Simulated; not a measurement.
# HfS2: the cost of one run

Program: an electronic-structure code. Level of theory: DFT PBE+D3(BJ), scalar-relativistic, plane waves, PAW. These are calculated values, not measurements.

18 further runs of the same task are left out: 18 set aside as unsound or not needed. Runs told in other sessions of the task aren't counted.

### Step 1. Starting point

The structure is trigonal, space group P-3m1 (No. 164). The conventional cell has a = 3.618 Å, b = 3.618 Å, c = 32.000 Å, α = 90.00°, β = 90.00°, γ = 120.00°. Around Hf (site symmetry -3m) lie 6 S at 2.55 Å. S (site symmetry 3m) is surrounded by 3 Hf at 2.55 Å.

Coordinates:

```cif
data_structure
_symmetry_space_group_name_H-M 'P 1'
_symmetry_Int_Tables_number 1
_cell_length_a 3.6184
_cell_length_b 3.6184
_cell_length_c 32.0000
_cell_angle_alpha 90.000
_cell_angle_beta 90.000
_cell_angle_gamma 120.000
_cell_volume 362.85
loop_
_atom_site_label
_atom_site_type_symbol
_atom_site_fract_x
_atom_site_fract_y
_atom_site_fract_z
_atom_site_occupancy
Hf1 Hf 0.00000 0.00000 0.50000 1
S1 S 0.33333 0.66667 0.54549 1
S2 S 0.66667 0.33333 0.45451 1
```

This sheet was relaxed beforehand with the same method; its gap on the mesh is 1.23 eV.

### Step 2. Plan of the scan

Atoms count from 1 in the order of the input.

The lattice constant and the thickness of a sheet are varied, nothing relaxed.

- lattice constant a of the sheet (both vectors scaled alike): 7 values from 3.401 to 3.836 Å
- thickness: height of S2 above S3, all heights scaled alike: 7 values from 2.684 to 3.138 Å

Nothing else is relaxed. Points are written as (first, second).

### Step 3. Grid point (3.546 Å, 2.684 Å)

The sheet is isolated along c: the input cuts the Coulomb interaction between periodic copies.

input.yaml reads:

```yaml
crystal:
  lattice:
    - [3.546, 0.0, 0.0]
    - [-1.773, 3.0709260818, 0.0]
    - [0.0, 0.0, 32.0]
  atoms:
    - { symbol: Hf, position: [0.0, 0.0, 0.5] }
    - { symbol: S, position: [0.3333333333, 0.6666666667, 0.5419375] }
    - { symbol: S, position: [0.6666666667, 0.3333333333, 0.4580625] }
  periodic: [true, true, false]
basis:
  ecutwfc: 420
kpoints:
  mp_grid: { grid: [9, 9, 1] }
hamiltonian:
  xc: pbe
  pseudopotentials: { kind: paw, paw: { folder: soft_1 } }
  dispersion: d3bj
scf:
  occupations: { method: gaussian, width: 0.02 }
output:
  forces: true
  stress: true
  eigenvalues: true
```

The run is started by

```console
$ dft run input.yaml --threads 1 --pin off --max-ram 3072MiB --backend cpu --events-out ev --progress --plain --runs-dir out
```

What time and memory should one allow on 1 thread of Arm Neoverse V2, shared host?

About 5.9 s, with a peak of 0.48 GiB.
